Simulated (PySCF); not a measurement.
# C4N4PrS4 (Pr(NCS)4-): the cost of one run

Program: PySCF 2.14.0. Level of theory: PBE0, Pr lcecp-1-SVP with ECP48, N def2-SVP, C def2-SVP, S def2-SVP; scalar-relativistic core potentials, no spin–orbit coupling. These are calculated values, not measurements.

1 further run of the same task is left out (for a known fault of the program). Runs told in other sessions of the task aren't counted.

### Step 1. The starting structure

13 atoms, charge -1, spin multiplicity 1.

Bond lengths: Pr1–N2 2.413 Å, Pr1–N5 2.413 Å, Pr1–N8 2.413 Å, Pr1–N11 2.413 Å, N2–C3 1.190 Å, C3–S4 1.610 Å, N5–C6 1.190 Å, C6–S7 1.610 Å, N8–C9 1.190 Å, C9–S10 1.610 Å, N11–C12 1.190 Å, C12–S13 1.610 Å. Angles: N2–Pr1–N5 109.5°, N2–Pr1–N8 109.5°, N2–Pr1–N11 109.5°, N5–Pr1–N8 109.5°, N5–Pr1–N11 109.5°, N8–Pr1–N11 109.5°, Pr1–N2–C3 180.0°, N2–C3–S4 180.0°, Pr1–N5–C6 180.0°, N5–C6–S7 180.0°, Pr1–N8–C9 180.0°, N8–C9–S10 180.0°, Pr1–N11–C12 180.0°, N11–C12–S13 180.0°.

As a file:

```xyz
13

Pr    0.00000    0.00000    0.00000
N     1.39330    1.39330    1.39330
C     2.08040    2.08040    2.08040
S     3.00990    3.00990    3.00990
N    -1.39330   -1.39330    1.39330
C    -2.08040   -2.08040    2.08040
S    -3.00990   -3.00990    3.00990
N     1.39330   -1.39330   -1.39330
C     2.08040   -2.08040   -2.08040
S     3.00990   -3.00990   -3.00990
N    -1.39330    1.39330   -1.39330
C    -2.08040    2.08040   -2.08040
S    -3.00990    3.00990   -3.00990
```

Formal oxidation states: Pr +3. Each metal's 2 4f electrons lie in its core potential, so multiplicities, spins and levels count the valence alone.

### Step 2. SCF at the start, singlet

run.py (the lines that set the calculation) reads:

```python
mol = gto.M(atom='''
Pr     0.00000     0.00000     0.00000
N      1.39330     1.39330     1.39330
C      2.08040     2.08040     2.08040
S      3.00990     3.00990     3.00990
N     -1.39330    -1.39330     1.39330
C     -2.08040    -2.08040     2.08040
S     -3.00990    -3.00990     3.00990
N      1.39330    -1.39330    -1.39330
C      2.08040    -2.08040    -2.08040
S      3.00990    -3.00990    -3.00990
N     -1.39330     1.39330    -1.39330
C     -2.08040     2.08040    -2.08040
S     -3.00990     3.00990    -3.00990''',
    basis={'Pr': 'lcecp-1-SVP', 'N': 'def2-SVP', 'C': 'def2-SVP', 'S': 'def2-SVP'},
    ecp={'Pr': 'lcecp-1-SVP'},
    charge=-1, spin=0)
mf = dft.RKS(mol, xc='PBE0')
mf.grids.atom_grid = (50, 194)  # f atoms: unpruned, at least (60, 302)
mf = mf.density_fit()  # fitting sets: Pr AutoAux, N def2-universal-JKFIT, C def2-universal-JKFIT, S def2-universal-JKFIT
mf.conv_tol = 1e-08; mf.max_cycle = 55
mf.kernel(dm0)  # dm0: free metal ions and neutral atoms
```

On the command line:

```bash
OMP_NUM_THREADS=4 python run.py
```

**Question.** How long does this run take on 4 threads of Intel Xeon at 2.50GHz (Skylake/Cascade Lake), shared host, and how much memory does it need?

About 29 s, with a peak of 1.4 GiB.
